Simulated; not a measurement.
# Sc3SbP2: a trial structure relaxed, part 2 of 3

The task: take a trial cell of Sc3SbP2 to zero force and stress.

DFT PBE, scalar-relativistic, plane waves, PAW.

### 3 Rough relaxation on the coarse mesh

input.yaml reads:

```yaml
crystal:
  lattice:
    - [4.54957495, 0.0, 0.0]
    - [-2.27478747, 3.94004748, 0.0]
    - [0.0, 0.0, 8.39654227]
  atoms:
    - { symbol: Sc, position: [0.33333333, 0.66666667, 0.0] }
    - { symbol: Sc, position: [0.0, 0.0, 0.2511898] }
    - { symbol: Sc, position: [0.0, 0.0, 0.7488102] }
    - { symbol: Sb, position: [0.66666667, 0.33333333, 0.0] }
    - { symbol: P, position: [0.66666667, 0.33333333, 0.5] }
    - { symbol: P, position: [0.0, 0.0, 0.5] }
basis:
  ecutwfc: 420
kpoints:
  mp_grid: { grid: [6, 6, 2] }
hamiltonian:
  xc: pbe
scf:
  occupations: { method: gaussian, width: 0.1 }
  lower_state_search: "off"
output:
  forces: true
  stress: true
  eigenvalues: true
relax:
  adjacent_minimum: "off"
  f_tol: 0.04
  max_steps: 70
  cell: { stress_tol: 0.4 }
```

On the command line:

```sh
$ dft run input.yaml --threads 1 --pin off --max-ram 2560MiB --backend cpu --events-out ev --progress --plain --runs-dir out
```

Log:

```text
Warning: RAYON_NUM_THREADS=1 ignored (pool sized by the plan → 1); use --threads N
Engine: dft, x86_64-unknown-linux-gnu
Pseudopotentials: kind: paw
Pseudopotential: Sc, paw, valence charge 11, recommended cutoff 420 eV (normal), Sc.paw
Pseudopotential: Sb, paw, valence charge 15, recommended cutoff 420 eV (normal), Sb.paw
Pseudopotential: P, paw, valence charge 5, recommended cutoff 420 eV (normal), P.paw
Functional definition: PBE
  parameter kappa = 0.804
  parameter beta = 0.06672455060314922
  exchange = pbe_x(kappa = kappa, mu = beta*pi^2/3)
  correlation = pbe_c(beta = beta)
Crystal: 6 atoms, lattice volume = 150.513 Å³
Basis set: ecut = 420 eV, 2963 PW (Γ), exchange–correlation on 64×64×120 points (8 copies of the dense FFT grid, shifted against one another)
Bands: 35, of which v1, the nominal top of the filled ones, is band 29 counted from 1 (28 counted from 0)
Symmetry: 12 space group operations
Space group: P-6m2 (ITA 187), of the structure as read, at distance tolerance 5.3e-5 Å
k-points: 14 of 72 (time reversal used)
Non-local potential: Sc, projectors of the file, l = 0: 3, l = 1: 2, l = 2: 3, l = 3: 1
Non-local potential: Sb, projectors of the file, l = 0: 2, l = 1: 2, l = 2: 2, l = 3: 2
Non-local potential: P, projectors of the file, l = 0: 2, l = 1: 2, l = 2: 2
PAW form: soft (Blöchl's): semilocal exchange-correlation on the pseudo side does not see the compensation charge
PAW one-centre angular grid: Sc, 590 points (default); XC on 64 Gauss nodes
PAW one-centre angular grid: Sb, 590 points (default); XC on 64 Gauss nodes
PAW one-centre angular grid: P, 110 points (default); XC on 64 Gauss nodes
Initial density: superposition of atomic densities (neutral atoms: chi_scale 0, normalization atom), corrected by the library's trained network
Initial wavefunctions: pseudopotential atomic-orbital guess
Functional: x = pbe(κ = 0.804, μ = 0.2195149727645171), c = pbe(β = 0.06672455060314922)
SCF iter   1: F=—  HF=-14401.128909 eV  |F-HF|=—  |Δ(HF+E_count)|=         —  Δρ=6.39e-3  dr2=2.42e-1  ethr=1.77e-3  ⟨swp⟩=7.6  Hψ=2350  notcnv=0
preconditioner: auto → Resta (q_TF=auto, 2.327 Å⁻¹)  ε∞=9.1  [insulator: Δε(μ)=0.110 eV  Ē_g=5.218 eV  σ=0.100 eV  W_gap=0.56  n_scr=36 (ndim 8)  ℏωp=14.8 eV  f_vac=0.009  D(μ)=4.38/eV (n_scr^D=36)  ε∞_Penn≈9.1]
SCF iter   2: F=—  HF=-14401.107776 eV  |F-HF|=—  |Δ(HF+E_count)|=   2.11e-2  Δρ=3.11e-3  dr2=3.83e-2  ethr=4.17e-4  ⟨swp⟩=1.9  Hψ=645  notcnv=0  defer=3
SCF iter   3: F=—  HF=-14401.103333 eV  |F-HF|=—  |Δ(HF+E_count)|=   4.44e-3  Δρ=9.58e-4  dr2=2.20e-3  ethr=6.60e-5  ⟨swp⟩=2.1  Hψ=598  notcnv=0  defer=3
SCF iter   4: F=—  HF=-14401.103195 eV  |F-HF|=—  |Δ(HF+E_count)|=   1.38e-4  Δρ=3.95e-4  dr2=3.89e-4  ethr=3.79e-6  ⟨swp⟩=2.5  Hψ=674  notcnv=0  defer=3
SCF iter   5: F=—  HF=-14401.103211 eV  |F-HF|=—  |Δ(HF+E_count)|=   1.52e-5  Δρ=1.02e-4  dr2=2.65e-5  ethr=6.70e-7  ⟨swp⟩=2.1  Hψ=660  notcnv=0  defer=3
SCF iter   6: F=—  HF=-14401.103189 eV  |F-HF|=—  |Δ(HF+E_count)|=   2.18e-5  Δρ=3.43e-5  dr2=2.35e-6  ethr=4.57e-8  ⟨swp⟩=2.4  Hψ=674  notcnv=0  defer=6
SCF iter   7: F=—  HF=-14401.103190 eV  |F-HF|=—  |Δ(HF+E_count)|=   8.33e-7  Δρ=1.02e-5  dr2=2.82e-7  ethr=4.05e-9  ⟨swp⟩=3.1  Hψ=896  notcnv=0  defer=6
SCF iter   8: F=-14401.103190 eV  HF=-14401.103190 eV  |F-HF|=7.39e-9  |Δ(HF+E_count)|=   1.28e-7  Δρ=3.42e-6  dr2=2.87e-8  ethr=1.72e-10  ⟨swp⟩=9.9  Hψ=2063  notcnv=0
SCF 1 converged in 8 iterations: F = -14401.103190 eV  dr2 = 2.87e-8
relax step   1: F+E_penalty+E_count = -14401.10318976 eV  Δ(F+E_penalty+E_count) = +0.000e0 eV  max|allowed force component| = 6.158e0 eV/Å  Δτ_max = 0.0000 Å  P = +9.634 GPa  Ω = 150.513 Å³  (8 SCF iters, dr2 threshold 1.00e-7 eV, accepted)
Crystal: 6 atoms, lattice volume = 155.013 Å³
Basis set: ecut = 420 eV, 3047 PW (Γ), exchange–correlation on 64×64×120 points (8 copies of the dense FFT grid, shifted against one another)
Initial density: handed on by an earlier stage of this run
Initial wavefunctions: those handed on with the density
SCF iter   1: F=—  HF=-14403.235279 eV  |F-HF|=—  |Δ(HF+E_count)|=         —  Δρ=2.69e-2  dr2=4.69e0  ethr=3.10e-3  ⟨swp⟩=9.2  Hψ=2390  notcnv=0
preconditioner: auto → LDOS  [metal: Δε(μ)=0.057 eV  Ē_g=4.971 eV  σ=0.100 eV  W_gap=0.30  n_scr=36 (ndim 8)  ℏωp=14.6 eV  f_vac=0.011  D(μ)=9.39/eV (n_scr^D=98)  β→1.0]
SCF iter   2: F=—  HF=-14402.827212 eV  |F-HF|=—  |Δ(HF+E_count)|=   4.08e-1  Δρ=1.14e-2  dr2=2.76e-1  ethr=3.10e-3  ⟨swp⟩=3.6  Hψ=907  notcnv=0  defer=4
preconditioner: auto → Kerker (q_TF=auto, 2.316 Å⁻¹)  [metal: Δε(μ)=0.024 eV  Ē_g=5.159 eV  σ=0.100 eV  W_gap=0.13  n_scr=36 (ndim 8)  ℏωp=14.6 eV  f_vac=0.010  D(μ)=5.48/eV (n_scr^D=36)  β→0.5]
SCF iter   3: F=—  HF=-14402.780282 eV  |F-HF|=—  |Δ(HF+E_count)|=   4.69e-2  Δρ=6.04e-3  dr2=8.05e-2  ethr=4.75e-4  ⟨swp⟩=3.1  Hψ=826  notcnv=0  defer=4
SCF iter   4: F=—  HF=-14402.772231 eV  |F-HF|=—  |Δ(HF+E_count)|=   8.05e-3  Δρ=2.18e-3  dr2=7.28e-3  ethr=1.39e-4  ⟨swp⟩=2.2  Hψ=620  notcnv=0  defer=4
SCF iter   5: F=—  HF=-14402.771510 eV  |F-HF|=—  |Δ(HF+E_count)|=   7.20e-4  Δρ=4.34e-4  dr2=1.07e-3  ethr=1.26e-5  ⟨swp⟩=2.0  Hψ=676  notcnv=0  defer=4
SCF iter   6: F=—  HF=-14402.771446 eV  |F-HF|=—  |Δ(HF+E_count)|=   6.44e-5  Δρ=1.90e-4  dr2=1.70e-4  ethr=1.85e-6  ⟨swp⟩=2.0  Hψ=566  notcnv=0  defer=4
SCF iter   7: F=—  HF=-14402.771447 eV  |F-HF|=—  |Δ(HF+E_count)|=   1.13e-6  Δρ=5.90e-5  dr2=9.65e-6  ethr=2.94e-7  ⟨swp⟩=2.0  Hψ=565  notcnv=0  defer=4
SCF iter   8: F=—  HF=-14402.771449 eV  |F-HF|=—  |Δ(HF+E_count)|=   2.21e-6  Δρ=2.42e-5  dr2=2.87e-6  ethr=1.66e-8  ⟨swp⟩=2.9  Hψ=813  notcnv=0  defer=4
SCF iter   9: F=-14402.771450 eV  HF=-14402.771450 eV  |F-HF|=3.71e-8  |Δ(HF+E_count)|=   4.81e-7  Δρ=6.82e-6  dr2=1.47e-7  ethr=1.03e-9  ⟨swp⟩=7.4  Hψ=2333  notcnv=0
SCF 2 converged in 9 iterations: F = -14402.771450 eV  dr2 = 1.47e-7
relax step   2: F+E_penalty+E_count = -14402.77144954 eV  Δ(F+E_penalty+E_count) = -1.668e0 eV  max|allowed force component| = 1.257e0 eV/Å  Δτ_max = 0.1925 Å  P = +2.478 GPa  Ω = 155.013 Å³  energy of the carried Pulay correction = -7.301e-4 eV  (9 SCF iters, dr2 threshold 6.00e-7 eV, accepted)
Crystal: 6 atoms, lattice volume = 161.692 Å³
Basis set: ecut = 420 eV, 3167 PW (Γ), exchange–correlation on 64×64×120 points (8 copies of the dense FFT grid, shifted against one another)
iter 1 solved again at ethr=3.05e-4 eV; its pass at ethr=3.10e-3 eV (dr2=1.77e-1 eV) is discarded
SCF iter   1: F=—  HF=-14402.911231 eV  |F-HF|=—  |Δ(HF+E_count)|=         —  Δρ=5.38e-3  dr2=1.79e-1  ethr=3.05e-4  ⟨swp⟩=1.7  Hψ=2710  notcnv=0
preconditioner: auto → LDOS  [metal: Δε(μ)=0.058 eV  Ē_g=5.118 eV  σ=0.100 eV  W_gap=0.32  n_scr=36 (ndim 8)  ℏωp=14.3 eV  f_vac=0.012  D(μ)=3.89/eV (n_scr^D=22)  β→1.0]
SCF iter   2: F=—  HF=-14402.911599 eV  |F-HF|=—  |Δ(HF+E_count)|=   3.68e-4  Δρ=5.73e-3  dr2=2.12e-1  ethr=3.05e-4  ⟨swp⟩=3.0  Hψ=759  notcnv=0
SCF iter   3: F=—  HF=-14402.883039 eV  |F-HF|=—  |Δ(HF+E_count)|=   2.86e-2  Δρ=4.80e-4  dr2=9.95e-4  ethr=3.05e-4  ⟨swp⟩=2.2  Hψ=760  notcnv=0
SCF iter   4: F=—  HF=-14402.882938 eV  |F-HF|=—  |Δ(HF+E_count)|=   1.01e-4  Δρ=1.43e-4  dr2=5.64e-5  ethr=1.71e-6  ⟨swp⟩=2.5  Hψ=646  notcnv=0
SCF iter   5: F=—  HF=-14402.882937 eV  |F-HF|=—  |Δ(HF+E_count)|=   1.66e-6  Δρ=5.79e-5  dr2=1.32e-5  ethr=9.73e-8  ⟨swp⟩=2.2  Hψ=793  notcnv=0
SCF iter   6: F=-14402.882935 eV  HF=-14402.882935 eV  |F-HF|=5.04e-8  |Δ(HF+E_count)|=   1.25e-6  Δρ=1.54e-5  dr2=4.50e-7  ethr=1.03e-9  ⟨swp⟩=8.2  Hψ=2664  notcnv=0
SCF 3 converged in 6 iterations: F = -14402.882935 eV  dr2 = 4.50e-7
relax step   3: F+E_penalty+E_count = -14402.88293537 eV  Δ(F+E_penalty+E_count) = -1.115e-1 eV  max|allowed force component| = 5.928e-1 eV/Å  Δτ_max = 0.0058 Å  P = -0.161 GPa  Ω = 161.692 Å³  energy of the carried Pulay correction = -1.775e-3 eV  (6 SCF iters, dr2 threshold 6.00e-7 eV, accepted)
Crystal: 6 atoms, lattice volume = 157.607 Å³
Basis set: ecut = 420 eV, 3083 PW (Γ), exchange–correlation on 64×64×120 points (8 copies of the dense FFT grid, shifted against one another)
iter 1 solved again at ethr=2.21e-3 eV; its pass at ethr=3.10e-3 eV (dr2=1.28e0 eV) is discarded
SCF iter   1: F=—  HF=-14403.029975 eV  |F-HF|=—  |Δ(HF+E_count)|=         —  Δρ=1.18e-2  dr2=1.28e0  ethr=2.21e-3  ⟨swp⟩=1.1  Hψ=2719  notcnv=0
preconditioner: auto → LDOS  [metal: Δε(μ)=0.033 eV  Ē_g=4.964 eV  σ=0.100 eV  W_gap=0.18  n_scr=36 (ndim 8)  ℏωp=14.5 eV  f_vac=0.012  D(μ)=7.30/eV (n_scr^D=68)  β→1.0]
SCF iter   2: F=—  HF=-14402.933892 eV  |F-HF|=—  |Δ(HF+E_count)|=   9.61e-2  Δρ=4.68e-3  dr2=7.69e-2  ethr=2.21e-3  ⟨swp⟩=3.1  Hψ=754  notcnv=0
SCF iter   3: F=—  HF=-14402.922705 eV  |F-HF|=—  |Δ(HF+E_count)|=   1.12e-2  Δρ=1.55e-3  dr2=1.10e-2  ethr=1.33e-4  ⟨swp⟩=2.1  Hψ=793  notcnv=0
SCF iter   4: F=—  HF=-14402.922012 eV  |F-HF|=—  |Δ(HF+E_count)|=   6.93e-4  Δρ=6.99e-4  dr2=2.50e-3  ethr=1.90e-5  ⟨swp⟩=2.0  Hψ=582  notcnv=0
SCF iter   5: F=—  HF=-14402.921877 eV  |F-HF|=—  |Δ(HF+E_count)|=   1.35e-4  Δρ=2.54e-4  dr2=2.00e-4  ethr=4.32e-6  ⟨swp⟩=2.0  Hψ=533  notcnv=0
SCF iter   6: F=—  HF=-14402.921834 eV  |F-HF|=—  |Δ(HF+E_count)|=   4.34e-5  Δρ=6.30e-5  dr2=9.07e-6  ethr=3.44e-7  ⟨swp⟩=2.1  Hψ=660  notcnv=0
SCF iter   7: F=—  HF=-14402.921834 eV  |F-HF|=—  |Δ(HF+E_count)|=   5.36e-8  Δρ=2.49e-5  dr2=1.92e-6  ethr=1.56e-8  ⟨swp⟩=2.9  Hψ=756  notcnv=0
SCF iter   8: F=-14402.921834 eV  HF=-14402.921834 eV  |F-HF|=1.38e-9  |Δ(HF+E_count)|=   4.28e-8  Δρ=5.43e-6  dr2=6.70e-8  ethr=1.03e-9  ⟨swp⟩=9.3  Hψ=2118  notcnv=0
SCF 4 converged in 8 iterations: F = -14402.921834 eV  dr2 = 6.70e-8
relax step   4: F+E_penalty+E_count = -14402.92183367 eV  Δ(F+E_penalty+E_count) = -3.890e-2 eV  max|allowed force component| = 1.131e-1 eV/Å  Δτ_max = 0.0997 Å  P = +0.392 GPa  Ω = 157.607 Å³  energy of the carried Pulay correction = -1.141e-3 eV  (8 SCF iters, dr2 threshold 6.00e-7 eV, accepted)
Crystal: 6 atoms, lattice volume = 159.250 Å³
Basis set: ecut = 420 eV, 3119 PW (Γ), exchange–correlation on 64×64×120 points (8 copies of the dense FFT grid, shifted against one another)
iter 1 solved again at ethr=1.84e-4 eV; its pass at ethr=3.10e-3 eV (dr2=1.07e-1 eV) is discarded
SCF iter   1: F=—  HF=-14402.935667 eV  |F-HF|=—  |Δ(HF+E_count)|=         —  Δρ=3.16e-3  dr2=1.07e-1  ethr=1.84e-4  ⟨swp⟩=1.6  Hψ=2413  notcnv=0
preconditioner: auto → LDOS  [metal: Δε(μ)=0.014 eV  Ē_g=5.123 eV  σ=0.100 eV  W_gap=0.08  n_scr=36 (ndim 8)  ℏωp=14.4 eV  f_vac=0.012  D(μ)=4.54/eV (n_scr^D=36)  β→1.0]
SCF iter   2: F=—  HF=-14402.934018 eV  |F-HF|=—  |Δ(HF+E_count)|=   1.65e-3  Δρ=2.84e-3  dr2=8.44e-2  ethr=1.84e-4  ⟨swp⟩=2.4  Hψ=674  notcnv=0
SCF iter   3: F=—  HF=-14402.926467 eV  |F-HF|=—  |Δ(HF+E_count)|=   7.55e-3  Δρ=3.49e-4  dr2=3.04e-4  ethr=1.45e-4  ⟨swp⟩=1.3  Hψ=607  notcnv=0
SCF iter   4: F=—  HF=-14402.926443 eV  |F-HF|=—  |Δ(HF+E_count)|=   2.40e-5  Δρ=1.24e-4  dr2=4.92e-5  ethr=5.25e-7  ⟨swp⟩=2.9  Hψ=676  notcnv=0
SCF iter   5: F=—  HF=-14402.926442 eV  |F-HF|=—  |Δ(HF+E_count)|=   8.57e-7  Δρ=5.09e-5  dr2=7.07e-6  ethr=8.48e-8  ⟨swp⟩=2.0  Hψ=732  notcnv=0
SCF iter   6: F=-14402.926441 eV  HF=-14402.926441 eV  |F-HF|=2.09e-7  |Δ(HF+E_count)|=   9.07e-7  Δρ=1.33e-5  dr2=4.50e-7  ethr=1.03e-9  ⟨swp⟩=7.0  Hψ=2337  notcnv=0
SCF 5 converged in 6 iterations: F = -14402.926441 eV  dr2 = 4.50e-7
relax step   5: F+E_penalty+E_count = -14402.92644102 eV  Δ(F+E_penalty+E_count) = -4.607e-3 eV  max|allowed force component| = 8.313e-3 eV/Å  Δτ_max = 0.0247 Å  P = -0.013 GPa  Ω = 159.250 Å³  energy of the carried Pulay correction = -1.398e-3 eV  (6 SCF iters, dr2 threshold 6.00e-7 eV, accepted)
Initial wavefunctions: pseudopotential atomic-orbital guess (no wavefunctions were taken with the density)
iter 1 solved again at ethr=6.41e-7 eV; its pass at ethr=3.10e-3 eV (dr2=3.72e-4 eV) is discarded
SCF iter   1: F=—  HF=-14402.928035 eV  |F-HF|=—  |Δ(HF+E_count)|=         —  Δρ=7.69e-5  dr2=1.59e-6  ethr=6.41e-7  ⟨swp⟩=4.1  Hψ=3582  notcnv=0
preconditioner: auto → LDOS  [metal: Δε(μ)=0.031 eV  Ē_g=5.088 eV  σ=0.100 eV  W_gap=0.17  n_scr=36 (ndim 8)  ℏωp=14.4 eV  f_vac=0.012  D(μ)=5.06/eV (n_scr^D=36)  β→1.0]
SCF iter   2: F=—  HF=-14402.928048 eV  |F-HF|=—  |Δ(HF+E_count)|=   1.37e-5  Δρ=1.50e-5  dr2=3.64e-7  ethr=2.74e-9  ⟨swp⟩=2.9  Hψ=960  notcnv=0
SCF iter   3: F=—  HF=-14402.928048 eV  |F-HF|=—  |Δ(HF+E_count)|=   7.25e-8  Δρ=5.79e-6  dr2=7.16e-8  ethr=6.27e-10  ⟨swp⟩=2.5  Hψ=889  notcnv=0
SCF iter   4: F=—  HF=-14402.928048 eV  |F-HF|=—  |Δ(HF+E_count)|=   1.32e-8  Δρ=1.65e-6  dr2=5.49e-9  ethr=1.23e-10  ⟨swp⟩=2.1  Hψ=786  notcnv=0
SCF iter   5: F=-14402.928048 eV  HF=-14402.928048 eV  |F-HF|=1.26e-9  |Δ(HF+E_count)|=  2.96e-10  Δρ=6.94e-7  dr2=1.68e-9  ethr=6.62e-12  ⟨swp⟩=6.4  Hψ=1804  notcnv=0
SCF 6 converged in 5 iterations: F = -14402.928048 eV  dr2 = 1.68e-9
relax step   6: F+E_penalty+E_count = -14402.92804829 eV  Δ(F+E_penalty+E_count) = -1.607e-3 eV  max|allowed force component| = 7.947e-3 eV/Å  Δτ_max = 0.0000 Å  P = -0.009 GPa  Ω = 159.250 Å³  stress off target by 2.99e-2 GPa  SCF on the basis re-selected at this cell (its energy is not comparable with the rows above)  (5 SCF iters)
basis re-selected at this cell: Δ(F+E_penalty+E_count) = -1.607e-3 eV, ΔP = +0.004 GPa vs the last step (what re-selecting the basis moved, of the pressure what is left beyond the Pulay correction that the steps carried, after the strain that the cell walked since its last selection, with what the two solves' SCF thresholds leave and, on support functions, any second-order correction that the steps lacked; it is no measure of the basis error at this ecutwfc). This SCF's stress stands 2.99e-2 GPa from its target on what of the cell is left free (relax.cell.stress_tol is 4.00e-1 GPa) and its largest allowed force component is 7.95e-3 eV/Å (relax.f_tol is 4.00e-2 eV/Å): within both
SCF converged after 5 iterations
Free energy (F): -14402.928048 eV
Harris-Foulkes:  -14402.928048 eV  (|F-HF|=1.26e-9)
Internal energy: -14402.902769 eV  (E = F + TS)
E sigma→0 (E₀):  -14402.915409 eV
Entropy (-TS):   -0.025280 eV (-4.213 meV/atom)
Fermi energy:    7.694902 eV
--- Per-component energies (eV) ---
  E_band       = -762.669204
  E_kinetic    = 1127.312723
  E_local      = -6087.331079  (includes V_loc(G=0)·N_el)
  E_nonlocal   = 683.516893
  E_hartree    = 2489.466403
  E_xc         = -571.619328
  E_vxc        = -601.723338  (∫ρ·V_xc dr)
  E_paw        = -8583.772293  (= ΣΔE_a)
  E_vpaw       = -863.378175  (= ΣTr[D̂ρ^β])
  E_aug_tail   = 0.000037  (compensation charges beyond the density's cutoff)
  E_ewald      = -3460.476124
  E_smearing   = -0.025280  (= −TS)
  E_closure    = 0.000000  (closes the sum)
  Σ components = -14402.928048   (vs F -14402.928048, Δ=0.00e0)
--- Forces (eV/Å), atoms counted from 1 ---
  atom   1  Sc     0.00000000    -0.00000000     0.00000000
  atom   2  Sc    -0.00000000     0.00000000    -0.00794717
  atom   3  Sc    -0.00000000     0.00000000     0.00794717
  atom   4  Sb    -0.00000000     0.00000000    -0.00000000
  atom   5  P      0.00000000     0.00000000    -0.00000000
  atom   6  P     -0.00000000    -0.00000000     0.00000000
  max |Σ_I F_I| component: 8.33e-17 eV/Å
--- Stress (GPa, compression-positive) ---
       -0.028523       0.000000       0.000000
        0.000000      -0.028523      -0.000000
        0.000000      -0.000000       0.029927
  P = ⅓ Tr σ = -0.0090 GPa (-0.090 kbar)
--- Band table (eV; the first three rows and the last of 14) ---
  k-point 0: bands = ["-42.4835", "-42.4817", "-41.7857", "-21.5756", "-21.5756", "-21.3921", "-21.3864", "-21.3864", "-21.1339", "-21.1339", "-21.1301", "-21.1301", "-21.0701", "-21.0522", "-20.4120", "-20.4120", "-20.4031", "-4.3314", "-2.7611", "1.0028", "3.0927", "4.2904", "4.2904", "4.5485", "4.5485", "4.9550", "6.7341", "7.6702", "7.6702", "7.7581", "8.0710", "8.0710", "8.3941", "8.4513", "8.4513"]
  k-point 1: bands = ["-42.4834", "-42.4818", "-41.7857", "-21.5756", "-21.5756", "-21.3920", "-21.3864", "-21.3864", "-21.1338", "-21.1338", "-21.1302", "-21.1302", "-21.0652", "-21.0570", "-20.4120", "-20.4120", "-20.4031", "-4.3154", "-2.7971", "1.0086", "3.6881", "4.1069", "4.3042", "4.3042", "4.5388", "4.5388", "6.3669", "7.5892", "7.5892", "8.1524", "8.1524", "8.1945", "8.1945", "8.3248", "9.4618"]
  k-point 2: bands = ["-42.4833", "-42.4816", "-41.7857", "-21.5601", "-21.5547", "-21.3947", "-21.3893", "-21.3875", "-21.1388", "-21.1373", "-21.1359", "-21.1295", "-21.0694", "-21.0482", "-20.4355", "-20.4275", "-20.3993", "-4.1449", "-2.6016", "0.2518", "3.2825", "4.0468", "4.0821", "4.6780", "4.9116", "4.9944", "6.8640", "7.3683", "7.6432", "7.7385", "8.0303", "8.3018", "8.3182", "8.7120", "8.8606"]
  k-point 13: bands = ["-42.4824", "-42.4815", "-41.7854", "-21.4871", "-21.4626", "-21.4270", "-21.4080", "-21.3862", "-21.1550", "-21.1430", "-21.1428", "-21.1317", "-21.0793", "-21.0434", "-20.5023", "-20.5018", "-20.3875", "-2.6366", "-2.3411", "-1.9566", "2.9065", "3.5092", "3.6123", "4.7499", "5.2481", "5.7861", "7.3795", "7.5539", "7.6785", "7.8730", "7.9202", "8.0237", "8.3803", "8.7479", "9.0280"]
--- Relaxed structure (5 steps of the walk, 5 accepted, 1 SCFs on fresh bases) ---
  F+E_penalty+E_count = -14402.92804829 eV   max|allowed force component| = 7.947e-3 eV/Å   (the final SCF, on the basis selected at the relaxed cell)
  cell:  # Å, volume = 159.2499 Å³
    - [4.569204385005181, -2.899206412091629e-9, 0.0]
    - [-2.284602189991804, 3.9570470739473422, 0.0]
    - [0.0, 0.0, 8.8077976738132]
  atoms:
    - { symbol: Sc, position: [0.33333333333333337, 0.6666666666666669, -5.509326482877916e-19] }
    - { symbol: Sc, position: [-4.317533985802247e-17, 6.1679057383164585e-18, 0.22002202849072638] }
    - { symbol: Sc, position: [-4.317533985802247e-17, 6.1679057383164585e-18, 0.7799779715092736] }
    - { symbol: Sb, position: [0.6666666666666665, 0.33333333333333326, -5.509326482877916e-19] }
    - { symbol: P, position: [0.6666666666666665, 0.33333333333333326, 0.5] }
    - { symbol: P, position: [-4.317533985802247e-17, 6.1679057383164616e-18, 0.5] }
```

Run time: 50 s. Hardware: 1 thread of Intel Xeon at 2.70GHz, shared host; peak memory 0.43 GiB.

Step by step:

| step | energy from step 1 (eV/cell) | largest force component (eV/Å) | pressure (GPa) | volume (Å³) |
| --- | --- | --- | --- | --- |
| 1 | 0.0000 | 6.1583 | 9.63 | 150.51 |
| 2 | -1.6683 | 1.2571 | 2.48 | 155.01 |
| 3 | -1.7797 | 0.5928 | -0.16 | 161.69 |
| 4 | -1.8186 | 0.1131 | 0.39 | 157.61 |
| 5 | -1.8233 | 0.0083 | -0.01 | 159.25 |
| 6 | -1.8249 | 0.0079 | -0.01 | 159.25 |

Step 1 is the start. Step 6 repeats the geometry before it on a plane-wave basis chosen anew for that cell, so its energy need not be comparable with the rows above.

|  | before | after | change |
| --- | --- | --- | --- |
| a (Å) | 4.550 | 4.569 | +0.4 % |
| b (Å) | 4.550 | 4.569 | +0.4 % |
| c (Å) | 8.397 | 8.808 | +4.9 % |
| volume (Å³/atom) | 25.09 | 26.54 | +5.8 % |
| shortest distance (Å) | 2.089 | 2.466 | +18.0 % |
| space group (0.01 Å) | P-6m2 | P-6m2 | same |

Forces and stress were held to the start's 12 operations: a distortion of lower symmetry was not tested.

(Continued in part 3 of 3.)
